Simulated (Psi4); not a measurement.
# GaH2O (SMILES [O][GaH2]) at U-wB97X-D/aug-cc-pVDZ (sweep point 7)

What is the vertical ionisation energy of GaH2O at U-wB97X-D/aug-cc-pVDZ (sweep point 7)? The job is set up through a Python script.

The calculation is run with Psi4 1.11.

4 further runs of the same task are left out: 4 set aside as unsound or not needed.

### Step 1. The structure to begin with

The species is GaH2O (4 atoms), meant as a doublet with charge 0. As SMILES, `[O][GaH2]`. Geometry: relaxed at PBE0-D4/def2-TZVP.

Bond lengths: O1–Ga2 1.794 Å, Ga2–H3 1.556 Å, Ga2–H4 1.556 Å. Angles: O1–Ga2–H3 114.9°, O1–Ga2–H4 114.9°, H3–Ga2–H4 130.2°.

### Step 2. A single-point energy at U-wB97X-D/aug-cc-pVDZ (sweep point 7)

The input, gah2o.py:

```python
import psi4

psi4.set_memory('1600 MB')
psi4.set_num_threads(1)
psi4.core.set_output_file('gah2o.out', False)

geom = psi4.geometry("""
0 2
O     -0.885700    -0.494600     1.322100
Ga     0.078800     0.019500    -0.100900
H     -0.675200    -0.040800    -1.460300
H      1.537600     0.455600     0.218700
units angstrom
symmetry c1
""")

psi4.set_options({
    'basis': 'aug-cc-pVDZ',
    'reference': 'uks',
    'puream': True,
    'scf_type': 'pk',
    'dft_radial_points': 150,
    'dft_spherical_points': 974,
    'maxiter': 150,
})

E, wfn = psi4.energy("wb97x-d", return_wfn=True)
print(f'total energy {E:.8f} hartree = {E * 27.211386:.5f} eV')
```

Launch:

```
$ python gah2o.py
```

gah2o.out, cut to the lines that bear on the results:

```text
[...]
  Running in c1 symmetry.
[...]
  Nuclear repulsion =   97.412422056959187
[...]
  Multiplicity = 2
[...]
  Nalpha       = 21
  Nbeta        = 20
[...]
    Number of basis functions: 77
[...]
   @UKS iter   1: -2000.48739262155300   -3.56748e+00   1.48929e-02 ADIIS/DIIS
[...]
   @UKS iter  10: -2001.21989716117400   -2.18424e-08   4.07608e-07 DIIS
[...]
   @S^2 Observed:                7.555857334E-01
[...]
    Orbital Energies [Eh]
    ---------------------
    Alpha Occupied:
       1A   -372.877521     2A    -46.150500     3A    -40.883289
       4A    -40.879703     5A    -40.879669     6A    -19.317506
       7A     -5.657716     8A     -3.938431     9A     -3.929696
      10A     -3.928147    11A     -1.077498    12A     -0.971919
      13A     -0.970189    14A     -0.967939    15A     -0.966020
      16A     -0.950380    17A     -0.556471    18A     -0.492990
      19A     -0.436277    20A     -0.423771    21A     -0.403567
    Alpha Virtual:
      22A      0.000753    23A      0.032829    24A      0.035551
      25A      0.053271    26A      0.054189    27A      0.063295
[...]
  @UKS Final Energy: -2001.21989716117400
   => Energetics <=
    Nuclear Repulsion Energy =             97.4124220569591870
    One-Electron Energy =               -2981.6499124702577319
    Two-Electron Energy =                 945.5431960471055390
    DFT Exchange-Correlation Energy =     -62.5251827673126428
    Empirical Dispersion Energy =          -0.0004200276685265
    VV10 Nonlocal Energy =                  0.0000000000000000
    Total Energy =                      -2001.2198971611740035
[...]
 Multipole Moments:
 ------------------------------------------------------------------------------------
     Multipole            Electronic (a.u.)      Nuclear  (a.u.)        Total (a.u.)
 ------------------------------------------------------------------------------------
 L = 1.  Multiply by 2.5417464519 to convert [e a0] to [Debye]
 Dipole X            :          0.5865807           -0.1334359            0.4531447
 Dipole Y            :          0.3124893           -0.0709995            0.2414898
 Dipole Z            :         -0.8655010            0.1969126           -0.6685884
 Magnitude           :                                                    0.8430112
[...]
```

On the terminal:

```text
total energy -2001.21989716 hartree = -54455.96709 eV
```

It took 70 s on 1 thread of Intel Xeon Platinum 8259CL at 2.50GHz (Skylake/Cascade Lake), shared host; peak memory 1.1 GiB.

### Step 3. The singlet cation at the same level

The input, gah2o.py:

```python
import psi4

psi4.set_memory('1600 MB')
psi4.set_num_threads(1)
psi4.set_output_file('gah2o.out', False)

molecule = psi4.geometry("""
1 1
O     -0.885700    -0.494600     1.322100
Ga     0.078800     0.019500    -0.100900
H     -0.675200    -0.040800    -1.460300
H      1.537600     0.455600     0.218700
symmetry c1
""")

options = {'basis': 'aug-cc-pVDZ', 'reference': 'rks', 'puream': True, 'scf_type': 'pk', 'dft_radial_points': 150, 'dft_spherical_points': 974}
psi4.set_options(options)

E, wfn = psi4.energy('WB97X-D', return_wfn=True)
print(f'WB97X-D energy: {E:.10f} Eh')
```

Launch:

```
$ python gah2o.py
```

gah2o.out, cut to the lines that bear on the results:

```text
[...]
  Running in c1 symmetry.
[...]
  Nuclear repulsion =   97.412422056959187
[...]
  Multiplicity = 1
[...]
  Nalpha       = 20
  Nbeta        = 20
[...]
    Number of basis functions: 77
[...]
   @RKS iter   1: -1999.93710822813364   -3.01720e+00   1.66738e-02 DIIS/ADIIS
[...]
   @RKS iter   9: -2000.76520389414486   -6.30358e-07   7.98096e-07 DIIS
[...]
    Orbital Energies [Eh]
    ---------------------
    Doubly Occupied:
       1A   -373.172913     2A    -46.444939     3A    -41.177110
       4A    -41.174704     5A    -41.174643     6A    -19.656080
       7A     -5.949241     8A     -4.227572     9A     -4.221415
      10A     -4.221146    11A     -1.354212    12A     -1.262114
      13A     -1.259274    14A     -1.258204    15A     -1.256571
      16A     -1.238554    17A     -0.829995    18A     -0.716909
      19A     -0.709781    20A     -0.700332
[...]
  @RKS Final Energy: -2000.76520389414486
   => Energetics <=
    Nuclear Repulsion Energy =             97.4124220569591870
    One-Electron Energy =               -2969.5315696253292117
    Two-Electron Energy =                 933.6580961687629951
    DFT Exchange-Correlation Energy =     -62.3037324668697323
    Empirical Dispersion Energy =          -0.0004200276685265
    VV10 Nonlocal Energy =                  0.0000000000000000
    Total Energy =                      -2000.7652038941450883
[...]
 Multipole Moments:
 ------------------------------------------------------------------------------------
     Multipole            Electronic (a.u.)      Nuclear  (a.u.)        Total (a.u.)
 ------------------------------------------------------------------------------------
 L = 1.  Multiply by 2.5417464519 to convert [e a0] to [Debye]
 Dipole X            :          0.6348083           -0.1334359            0.5013724
 Dipole Y            :          0.3382178           -0.0709995            0.2672183
 Dipole Z            :         -0.9365199            0.1969126           -0.7396073
 Magnitude           :                                                    0.9326301
[...]
```

The script printed:

```text
WB97X-D energy: -2000.7652038941 Eh
```

Wall time 50 s (1 thread of Intel Xeon Platinum 8259CL at 2.50GHz (Skylake/Cascade Lake), shared host); peak memory 1.1 GiB.

### Step 4. Summary of results

Level: U-wB97X-D/aug-cc-pVDZ (sweep point 7).

```
                                          quantity           value
                       doublet GaH2O: total energy  -2001.21990 Eh
                      doublet GaH2O: dipole moment          2.14 D
 doublet GaH2O: HOMO energy (highest over α and β)       -10.71 eV
  doublet GaH2O: LUMO energy (lowest over α and β)        -2.11 eV
                  doublet GaH2O: dispersion energy    -1.10 kJ/mol
                               doublet GaH2O: ⟨S²⟩           0.756
                      singlet cation: total energy  -2000.76520 Eh
                       singlet cation: HOMO energy       -19.06 eV
                       singlet cation: LUMO energy       -12.52 eV
                     singlet cation: HOMO–LUMO gap         6.54 eV
                 singlet cation: dispersion energy    -1.10 kJ/mol
vertical ionisation energy (to the singlet cation)       12.373 eV
```

Removing an electron at fixed nuclei costs 12.37 eV (1194 kJ/mol). Only the singlet of the ionised species was computed; a triplet could lie lower.
